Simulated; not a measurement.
# A two-dimensional sheet of C of the honeycomb type: a line through a two-coordinate scan

Aim: follow the energy of a two-dimensional sheet of C of the honeycomb type (2 atoms in the cell) along one coordinate, lattice constant a of the sheet (both vectors scaled alike), with the other held at buckling: height of C1 above C2 = 0.286 Å.

Program: an electronic-structure code. Level of theory: DFT r2SCAN, scalar-relativistic, plane waves, PAW. These are calculated values, not measurements.

28 further runs of the same task are left out: 28 set aside as unsound or not needed.

## 1. The starting structure

The structure is trigonal, space group P-3m1 (No. 164). Conventional cell: a = 2.210 Å, b = 2.210 Å, c = 28.000 Å, α = 90.00°, β = 90.00°, γ = 120.00°. Around C (site symmetry 3m) lie 3 C at 1.31 Å.

Coordinates:

```
CELL_PARAMETERS angstrom
2.21000 0.00000 0.00000
-1.10500 1.91392 0.00000
0.00000 0.00000 28.00000
ATOMIC_POSITIONS crystal
C 0.33333 0.66667 0.50511
C 0.66667 0.33333 0.49489
```

This is the geometry of the first run shown, built on a cell relaxed beforehand with the same method.

## 2. The scan

Atoms count from 1 in the order of the input.

The lattice constant and the buckling of a sheet are varied, nothing relaxed.

First coordinate, lattice constant a of the sheet (both vectors scaled alike): 8 values from 2.210 to 2.652 Å. Second coordinate, buckling: height of C1 above C2: 8 values from 0.000 to 1.000 Å.

Nothing else is relaxed. Points are written as (first, second).

## 3. Grid point (2.210 Å, 0.286 Å)

Along c the cell is not periodic, so the sheet has no images above or below.

File input.yaml:

```yaml
crystal:
  lattice:
    - [2.21, 0.0, 0.0]
    - [-1.105, 1.9139161424, 0.0]
    - [0.0, 0.0, 28.0]
  atoms:
    - { symbol: C, position: [0.3333333333, 0.6666666667, 0.5051071429] }
    - { symbol: C, position: [0.6666666667, 0.3333333333, 0.4948928571] }
  periodic: [true, true, false]
basis:
  ecutwfc: 500
kpoints:
  mp_grid: { grid: [21, 21, 1] }
hamiltonian:
  xc: r2scan
scf:
  occupations: { method: gaussian, width: 0.1 }
output:
  forces: true
  stress: true
  eigenvalues: true
```

The run is started by

```
> dft run input.yaml --threads 4 --pin off --max-ram 12288MiB --backend cpu --events-out ev --progress --plain --runs-dir out
```

Output, shortened:

```text
Warning: RAYON_NUM_THREADS=4 ignored (pool sized by the plan → 4); use --threads N
[...]
Pseudopotentials: kind: paw
Pseudopotential: C, paw, valence charge 4, recommended cutoff 500 eV (meta_gga), C.paw
Functional definition: r2SCAN
[...]
Crystal: 2 atoms, lattice volume = 118.433 Å³
Basis set: ecut = 500 eV, 2917 PW (Γ), exchange–correlation on 72×72×864 points (64 copies of the dense FFT grid, shifted against one another)
Bands: 8, of which v1, the nominal top of the filled ones, is band 4 counted from 1 (3 counted from 0)
Symmetry: 12 space group operations
Space group: P-3m1 (ITA 164), of the structure as read, at distance tolerance 4.9e-5 Å
k-points: 48 of 441
[...]
SCF iter   1: F=—  HF=-500.836883 eV  |F-HF|=—  |Δ(HF+E_count)|=         —  Δρ=4.17e-3  dr2=1.03e-2  dr2_τ=8.26e-1  ethr=1.77e-3  ⟨swp⟩=8.2  Hψ=3986  notcnv=0
[...]
SCF iter   6: F=-500.895729 eV  HF=-500.895729 eV  |F-HF|=6.79e-10  |Δ(HF+E_count)|=   1.02e-8  Δρ=3.79e-7  dr2=5.75e-11  dr2_τ=6.38e-12  ethr=2.60e-11  ⟨swp⟩=8.1  Hψ=3090  notcnv=0
[...]
SCF converged after 6 iterations
Free energy (F): -500.895729 eV
[...]
E sigma→0 (E₀):  -500.895473 eV
Entropy (-TS):   -0.000512 eV (-0.256 meV/atom)
Fermi energy:    -3.326460 eV
[...]
--- Forces (eV/Å), atoms counted from 1 ---
  atom   1  C     -0.00000000    -0.00000000    -4.29578087
  atom   2  C      0.00000000     0.00000000     4.29578087
[...]
--- 2D stress c σ (N/m, compression-positive) ---
       64.576275       0.000000       0.000000
        0.000000      64.576275       0.000000
        0.000000       0.000000       0.000000
  P = ½ c Tr σ = 64.5763 N/m
--- Band table (eV; the first three rows and the last of 48) ---
  k-point 0: bands = ["-26.6704", "-13.5606", "-5.1578", "-5.1578", "-1.2985 (-1.2985°)", "0.0220 (-0.0167°)", "0.3172", "0.6008"]
[...]
  ° read free of the cell's end (the report's vacuum.weakly_bound_levels)
```

It took 1 s on 4 threads of AMD EPYC 9R45 (Zen 5), shared host; peak memory 0.73 GiB.

From the log: work function 3.33 eV.

## 4. Point (2.337 Å, 0.286 Å)

Changes to input.yaml since step 3:

```diff
@@ -2,4 +2,4 @@
   lattice:
-    - [2.21, 0.0, 0.0]
-    - [-1.105, 1.9139161424, 0.0]
+    - [2.337, 0.0, 0.0]
+    - [-1.1685, 2.0239013686, 0.0]
     - [0.0, 0.0, 28.0]
```

The run is started by

```
> dft run input.yaml --threads 4 --pin off --max-ram 12288MiB --backend cpu --events-out ev --progress --plain --runs-dir out
```

Output, shortened:

```text
Warning: RAYON_NUM_THREADS=4 ignored (pool sized by the plan → 4); use --threads N
[...]
Pseudopotentials: kind: paw
Pseudopotential: C, paw, valence charge 4, recommended cutoff 500 eV (meta_gga), C.paw
Functional definition: r2SCAN
[...]
Crystal: 2 atoms, lattice volume = 132.436 Å³
Basis set: ecut = 500 eV, 3421 PW (Γ), exchange–correlation on 72×72×864 points (64 copies of the dense FFT grid, shifted against one another)
Bands: 8, of which v1, the nominal top of the filled ones, is band 4 counted from 1 (3 counted from 0)
Symmetry: 12 space group operations
Space group: P-3m1 (ITA 164), of the structure as read, at distance tolerance 5.1e-5 Å
k-points: 48 of 441
[...]
SCF iter   1: F=—  HF=-502.180061 eV  |F-HF|=—  |Δ(HF+E_count)|=         —  Δρ=2.96e-3  dr2=4.75e-3  dr2_τ=5.33e-1  ethr=1.77e-3  ⟨swp⟩=8.5  Hψ=3956  notcnv=0
[...]
SCF iter   6: F=-502.230601 eV  HF=-502.230601 eV  |F-HF|=3.47e-10  |Δ(HF+E_count)|=   2.26e-9  Δρ=2.82e-7  dr2=3.53e-11  dr2_τ=3.39e-12  ethr=1.33e-11  ⟨swp⟩=8.0  Hψ=3023  notcnv=0
[...]
SCF converged after 6 iterations
Free energy (F): -502.230601 eV
[...]
E sigma→0 (E₀):  -502.230345 eV
Entropy (-TS):   -0.000512 eV (-0.256 meV/atom)
Fermi energy:    -3.994193 eV
[...]
--- Forces (eV/Å), atoms counted from 1 ---
  atom   1  C     -0.00000000    -0.00000000    -4.99711661
  atom   2  C      0.00000000     0.00000000     4.99711661
[...]
--- 2D stress c σ (N/m, compression-positive) ---
       24.320928       0.000000       0.000000
        0.000000      24.320928       0.000000
        0.000000       0.000000       0.000000
  P = ½ c Tr σ = 24.3209 N/m
--- Band table (eV; the first three rows and the last of 48) ---
  k-point 0: bands = ["-25.7428", "-12.8530", "-6.1359", "-6.1359", "-1.2329 (-1.2329°)", "0.0281 (-0.0135°)", "0.3193", "0.6087"]
[...]
  ° read free of the cell's end (the report's vacuum.weakly_bound_levels)
```

Wall time 1.1 s (4 threads of AMD EPYC 9R45 (Zen 5), shared host); peak memory 0.75 GiB.

Read from this run: work function 3.99 eV.

## 5. Grid point (2.400 Å, 0.286 Å)

Changes to input.yaml since step 4:

```diff
@@ -2,4 +2,4 @@
   lattice:
-    - [2.337, 0.0, 0.0]
-    - [-1.1685, 2.0239013686, 0.0]
+    - [2.4, 0.0, 0.0]
+    - [-1.2, 2.0784609691, 0.0]
     - [0.0, 0.0, 28.0]
```

The run is started by

```
> dft run input.yaml --threads 4 --pin off --max-ram 12288MiB --backend cpu --events-out ev --progress --plain --runs-dir out
```

Output, shortened:

```text
[...]
SCF converged after 6 iterations
Free energy (F): -502.504125 eV
[...]
E sigma→0 (E₀):  -502.503869 eV
Entropy (-TS):   -0.000512 eV (-0.256 meV/atom)
Fermi energy:    -4.272306 eV
[...]
--- Forces (eV/Å), atoms counted from 1 ---
  atom   1  C     -0.00000000    -0.00000000    -5.10424342
  atom   2  C      0.00000000     0.00000000     5.10424342
[...]
--- 2D stress c σ (N/m, compression-positive) ---
       10.197098      -0.000000       0.000000
       -0.000000      10.197098       0.000000
        0.000000       0.000000       0.000000
  P = ½ c Tr σ = 10.1971 N/m
--- Band table (eV; the first three rows and the last of 48) ---
  k-point 0: bands = ["-25.3026", "-12.5371", "-6.5246", "-6.5246", "-1.2071 (-1.2071°)", "0.0304 (-0.0124°)", "0.3196", "0.6121"]
[...]
  ° read free of the cell's end (the report's vacuum.weakly_bound_levels)
```

Wall time 1.1 s (4 threads of AMD EPYC 9R45 (Zen 5), shared host); peak memory 0.76 GiB.

Read from this run: work function 4.27 eV.

## 6. Point (2.463 Å, 0.286 Å)

Changes to input.yaml since step 5:

```diff
@@ -2,4 +2,4 @@
   lattice:
-    - [2.4, 0.0, 0.0]
-    - [-1.2, 2.0784609691, 0.0]
+    - [2.463, 0.0, 0.0]
+    - [-1.2315, 2.1330205695, 0.0]
     - [0.0, 0.0, 28.0]
```

The run is started by

```
> dft run input.yaml --threads 4 --pin off --max-ram 12288MiB --backend cpu --events-out ev --progress --plain --runs-dir out
```

Output, shortened:

```text
[...]
SCF converged after 6 iterations
Free energy (F): -502.576404 eV
[...]
E sigma→0 (E₀):  -502.576148 eV
Entropy (-TS):   -0.000512 eV (-0.256 meV/atom)
Fermi energy:    -4.520672 eV
[...]
--- Forces (eV/Å), atoms counted from 1 ---
  atom   1  C     -0.00000000    -0.00000000    -5.09437546
  atom   2  C      0.00000000     0.00000000     5.09437546
[...]
--- 2D stress c σ (N/m, compression-positive) ---
       -0.974699      -0.000000      -0.000000
       -0.000000      -0.974699      -0.000000
        0.000000       0.000000       0.000000
  P = ½ c Tr σ = -0.9747 N/m
--- Band table (eV; the first three rows and the last of 48) ---
  k-point 0: bands = ["-24.8760", "-12.2413", "-6.8596", "-6.8596", "-1.1860 (-1.1860°)", "0.0324 (-0.0115°)", "0.3192", "0.6151"]
[...]
  ° read free of the cell's end (the report's vacuum.weakly_bound_levels)
```

Run time: 1.1 s. Hardware: 4 threads of AMD EPYC 9R45 (Zen 5), shared host; peak memory 0.76 GiB.

Read from this run: work function 4.52 eV.

## 7. Grid point (2.526 Å, 0.286 Å)

Changes to input.yaml since step 6:

```diff
@@ -2,4 +2,4 @@
   lattice:
-    - [2.463, 0.0, 0.0]
-    - [-1.2315, 2.1330205695, 0.0]
+    - [2.526, 0.0, 0.0]
+    - [-1.263, 2.18758017, 0.0]
     - [0.0, 0.0, 28.0]
```

The run is started by

```
> dft run input.yaml --threads 4 --pin off --max-ram 12288MiB --backend cpu --events-out ev --progress --plain --runs-dir out
```

Output, shortened:

```text
Warning: RAYON_NUM_THREADS=4 ignored (pool sized by the plan → 4); use --threads N
[...]
Pseudopotentials: kind: paw
Pseudopotential: C, paw, valence charge 4, recommended cutoff 500 eV (meta_gga), C.paw
Functional definition: r2SCAN
[...]
Crystal: 2 atoms, lattice volume = 154.723 Å³
Basis set: ecut = 500 eV, 3925 PW (Γ), exchange–correlation on 80×80×864 points (64 copies of the dense FFT grid, shifted against one another)
Bands: 8, of which v1, the nominal top of the filled ones, is band 4 counted from 1 (3 counted from 0)
Symmetry: 12 space group operations
Space group: P-3m1 (ITA 164), of the structure as read, at distance tolerance 5.4e-5 Å
k-points: 48 of 441
[...]
SCF iter   1: F=—  HF=-502.444023 eV  |F-HF|=—  |Δ(HF+E_count)|=         —  Δρ=2.71e-3  dr2=3.65e-3  dr2_τ=2.80e-1  ethr=1.77e-3  ⟨swp⟩=8.2  Hψ=3908  notcnv=0
[...]
SCF iter   6: F=-502.482109 eV  HF=-502.482109 eV  |F-HF|=2.31e-10  |Δ(HF+E_count)|=  7.60e-10  Δρ=3.04e-7  dr2=6.15e-11  dr2_τ=2.58e-12  ethr=1.74e-11  ⟨swp⟩=7.9  Hψ=2808  notcnv=0
[...]
SCF converged after 6 iterations
Free energy (F): -502.482109 eV
[...]
E sigma→0 (E₀):  -502.481853 eV
Entropy (-TS):   -0.000512 eV (-0.256 meV/atom)
Fermi energy:    -4.742672 eV
[...]
--- Forces (eV/Å), atoms counted from 1 ---
  atom   1  C     -0.00000000    -0.00000000    -4.99187206
  atom   2  C      0.00000000     0.00000000     4.99187206
[...]
--- 2D stress c σ (N/m, compression-positive) ---
       -9.723166      -0.000000      -0.000000
       -0.000000      -9.723166      -0.000000
        0.000000       0.000000       0.000000
  P = ½ c Tr σ = -9.7232 N/m
--- Band table (eV; the first three rows and the last of 48) ---
  k-point 0: bands = ["-24.4629", "-11.9638", "-7.1469", "-7.1469", "-1.1703 (-1.1703°)", "0.0344 (-0.0106°)", "0.3183", "0.6178"]
[...]
  ° read free of the cell's end (the report's vacuum.weakly_bound_levels)
```

Run time: 1.4 s. Hardware: 4 threads of AMD EPYC 9R45 (Zen 5), shared host; peak memory 0.83 GiB.

This gives work function 4.74 eV.

## 8. Grid point (2.589 Å, 0.286 Å)

Changes to input.yaml since step 7:

```diff
@@ -2,4 +2,4 @@
   lattice:
-    - [2.526, 0.0, 0.0]
-    - [-1.263, 2.18758017, 0.0]
+    - [2.589, 0.0, 0.0]
+    - [-1.2945, 2.2421397704, 0.0]
     - [0.0, 0.0, 28.0]
```

The run is started by

```
> dft run input.yaml --threads 4 --pin off --max-ram 12288MiB --backend cpu --events-out ev --progress --plain --runs-dir out
```

Output, shortened:

```text
[...]
SCF converged after 6 iterations
Free energy (F): -502.251054 eV
[...]
E sigma→0 (E₀):  -502.250798 eV
Entropy (-TS):   -0.000512 eV (-0.256 meV/atom)
Fermi energy:    -4.941154 eV
[...]
--- Forces (eV/Å), atoms counted from 1 ---
  atom   1  C     -0.00000000    -0.00000000    -4.81645761
  atom   2  C      0.00000000     0.00000000     4.81645761
[...]
--- 2D stress c σ (N/m, compression-positive) ---
      -16.477919      -0.000000      -0.000000
       -0.000000     -16.477919      -0.000000
        0.000000       0.000000       0.000000
  P = ½ c Tr σ = -16.4779 N/m
--- Band table (eV; the first three rows and the last of 48) ---
  k-point 0: bands = ["-24.0635", "-11.7030", "-7.3923", "-7.3923", "-1.1609 (-1.1609°)", "0.0361 (-0.0098°)", "0.3164", "0.6201"]
[...]
  ° read free of the cell's end (the report's vacuum.weakly_bound_levels)
```

Run time: 1.2 s. Hardware: 4 threads of AMD EPYC 9R45 (Zen 5), shared host; peak memory 0.83 GiB.

From the log: work function 4.94 eV.

## 9. The run at (2.652 Å, 0.286 Å)

Changes to input.yaml since step 8:

```diff
@@ -2,4 +2,4 @@
   lattice:
-    - [2.589, 0.0, 0.0]
-    - [-1.2945, 2.2421397704, 0.0]
+    - [2.652, 0.0, 0.0]
+    - [-1.326, 2.2966993708, 0.0]
     - [0.0, 0.0, 28.0]
```

The run is started by

```
> dft run input.yaml --threads 4 --pin off --max-ram 12288MiB --backend cpu --events-out ev --progress --plain --runs-dir out
```

Output, shortened:

```text
Warning: RAYON_NUM_THREADS=4 ignored (pool sized by the plan → 4); use --threads N
[...]
Pseudopotentials: kind: paw
Pseudopotential: C, paw, valence charge 4, recommended cutoff 500 eV (meta_gga), C.paw
Functional definition: r2SCAN
[...]
Crystal: 2 atoms, lattice volume = 170.544 Å³
Basis set: ecut = 500 eV, 4303 PW (Γ), exchange–correlation on 80×80×864 points (64 copies of the dense FFT grid, shifted against one another)
Bands: 8, of which v1, the nominal top of the filled ones, is band 4 counted from 1 (3 counted from 0)
Symmetry: 12 space group operations
Space group: P-3m1 (ITA 164), of the structure as read, at distance tolerance 5.5e-5 Å
k-points: 48 of 441
[...]
SCF iter   1: F=—  HF=-501.881340 eV  |F-HF|=—  |Δ(HF+E_count)|=         —  Δρ=2.98e-3  dr2=6.53e-3  dr2_τ=1.80e-1  ethr=1.77e-3  ⟨swp⟩=7.7  Hψ=3738  notcnv=0
[...]
SCF iter   6: F=-501.908955 eV  HF=-501.908955 eV  |F-HF|=6.48e-11  |Δ(HF+E_count)|=  4.39e-10  Δρ=2.04e-7  dr2=5.44e-11  dr2_τ=3.09e-12  ethr=7.89e-11  ⟨swp⟩=9.2  Hψ=2958  notcnv=0
[...]
SCF converged after 6 iterations
Free energy (F): -501.908955 eV
[...]
E sigma→0 (E₀):  -501.908700 eV
Entropy (-TS):   -0.000512 eV (-0.256 meV/atom)
Fermi energy:    -5.118606 eV
[...]
--- Forces (eV/Å), atoms counted from 1 ---
  atom   1  C     -0.00000000    -0.00000000    -4.58410531
  atom   2  C      0.00000000     0.00000000     4.58410531
[...]
--- 2D stress c σ (N/m, compression-positive) ---
      -21.588710      -0.000000       0.000000
       -0.000000     -21.588710      -0.000000
        0.000000       0.000000       0.000000
  P = ½ c Tr σ = -21.5887 N/m
--- Band table (eV; the first three rows and the last of 48) ---
  k-point 0: bands = ["-23.6774", "-11.4576", "-7.6005", "-7.6005", "-1.1592 (-1.1592°)", "0.0375 (-0.0093°)", "0.3127", "0.6221"]
[...]
  ° read free of the cell's end (the report's vacuum.weakly_bound_levels)
```

It took 1.3 s on 4 threads of AMD EPYC 9R45 (Zen 5), shared host; peak memory 0.83 GiB.

Read from this run: work function 5.12 eV.

## 10. The line in numbers

| lattice constant a of the sheet (both vectors scaled alike) (Å) | step | energy (meV/atom) | slope (meV/atom per Å) | work function of the top face (eV) |
| --- | --- | --- | --- | --- |
| 2.210 | 3 | 840 | −7714 | 3.33 |
| 2.273 | – | 436 | −5205 | 3.68 |
| 2.337 | 4 | 173 | −3072 | 3.99 |
| 2.400 | 5 | 36 | −1323 | 4.27 |
| 2.463 | 6 | 0 | 130 | 4.52 |
| 2.526 | 7 | 47 | 1328 | 4.74 |
| 2.589 | 8 | 163 | 2306 | 4.94 |
| 2.652 | 9 | 334 | 3095 | 5.12 |

Energies count from the lowest point of the line. Rows without a step come from runs not printed here or follow by symmetry. Slopes come from the forces (and the stress, where the cell changes), not from differences of energies.

What this shows: Along the line the energy is lowest at 2.463 Å. A fit to energies and slopes at the lowest point and its two neighbours puts the minimum at 2.4570 Å, with a curvature of about 21000 meV/atom per Å². The highest point computed, at 2.210 Å, lies 840 meV/atom above the lowest. This is one cut through a surface in two coordinates; the map's lowest point lies off it.
